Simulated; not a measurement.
# H4NSn: the cost of one run

Program: an electronic-structure code through its Python package. Level of theory: PBE/def2-SVP. These are calculated values, not measurements.

## Step 1: The system

Bond lengths: N1–Sn2 2.082 Å, N1–H3 1.006 Å, N1–H4 1.019 Å, Sn2–H5 1.762 Å, Sn2–H6 1.759 Å. Angles: N1–Sn2–H5 110.2°, N1–Sn2–H6 110.7°, H5–Sn2–H6 109.6°, Sn2–N1–H3 107.2°, Sn2–N1–H4 104.6°, H3–N1–H4 112.3°.

No structure file is read: the coordinates are typed or built in the script.

## Step 2: Script

The input, opt_h4nsn.py:

```python
# -*- coding: utf-8 -*-
import logging
import sys

import dft as az
from ase import Atoms
import numpy as np

logging.basicConfig(stream=sys.stdout, format="%(levelname)s %(message)s")
log = logging.getLogger("h4nsn")
log.setLevel(logging.INFO)

BASIS = "def2-SVP"
XC = "PBE"


def main():
    atoms = Atoms(["N", "Sn", "H", "H", "H", "H"], positions=[
        (-0.2893, -1.1275, 0.0793),
        (0.4214, 0.8255, -0.0441),
        (0.0952, -1.634, -0.7),
        (0.0591, -1.4714, 0.9733),
        (0.0009, 1.5292, -1.6042),
        (-0.2452, 1.8141, 1.2496),
    ])
    system = az.Crystal.molecule_from_ase(atoms)

    setup = (
        system.calculation()
        .basis(gaussian=BASIS)
        .functional(XC)
        .spin("collinear", total=1)
    )
    symbols = [site.symbol for site in system.cartesian_sites]
    start = np.array([site.position_ang for site in system.cartesian_sites], dtype=float)
    def progress(event):
        if event["event"] == "relax_step":
            row = event["data"]
            log.info(f"step {row['step']:3d}  E = {row['lagrangian_ev']:.6f} eV  max force {row['allowed_force_max_ev_ang']:.4f} eV/A")


    r = setup.relax(force_tolerance=0.005, max_steps=100).session().plan().execute(on_event=progress).report
    end = np.array(r["positions_ang"])

    log.info("reference energy %16.6f eV" % r["reference_energy_ev"])
    log.info("total energy     %16.6f eV" % r["free_energy_ev"])
    print("occupied (up, down):", r["n_occupied"], " virtual:", r["n_virtual"], " frozen:", r["n_frozen"])

    log.info("bond        before    after (A)")
    for i, j in [(0, 1), (0, 2), (0, 3), (1, 4), (1, 5)]:
        d0, d1 = (np.linalg.norm(xyz[i] - xyz[j]) for xyz in (start, end))
        print(f"{symbols[i]}{i}-{symbols[j]}{j}".ljust(10), f"{d0:8.4f} {d1:8.4f}")

    charges = r["charge_distribution"]
    dipole = np.array(charges["dipole_moment_e_ang"]) * 4.803205
    log.info("dipole (D): {:.3f} {:.3f} {:.3f}, length {:.3f}".format(*dipole, np.linalg.norm(dipole)))
    log.info("atom  Mulliken   Lowdin")
    for symbol, m, l in zip(symbols, charges["mulliken_charges_e"], charges["lowdin_charges_e"]):
        log.info(f"{symbol:4s} {m:9.3f} {l:8.3f}")


if __name__ == "__main__":
    main()
```

## Step 3: The input behind the calls

The engine receives this input:

```yaml
crystal:
  periodic: [false, false, false]
  atoms:
    - { symbol: "N", position_ang: [-0.2893, -1.1275, 0.0793] }
    - { symbol: Sn, position_ang: [0.4214, 0.8255, -0.0441] }
    - { symbol: H, position_ang: [0.0952, -1.634, -0.7] }
    - { symbol: H, position_ang: [0.0591, -1.4714, 0.9733] }
    - { symbol: H, position_ang: [0.0009, 1.5292, -1.6042] }
    - { symbol: H, position_ang: [-0.2452, 1.8141, 1.2496] }
basis:
  gaussian:
    orbitals: def2-SVP
hamiltonian:
  xc: pbe
magnetization:
  spin_polarized: true
  initial_magnetization: 1.0
relax:
  f_tol: 0.005
  max_steps: 100
```

## Step 4: Launch

The run is started by

```
$ python opt_h4nsn.py
```

What time and memory should one allow on 1 thread of Intel Xeon 6975P-C (Granite Rapids), shared host?

About 8 s, with a peak of 0.21 GiB.
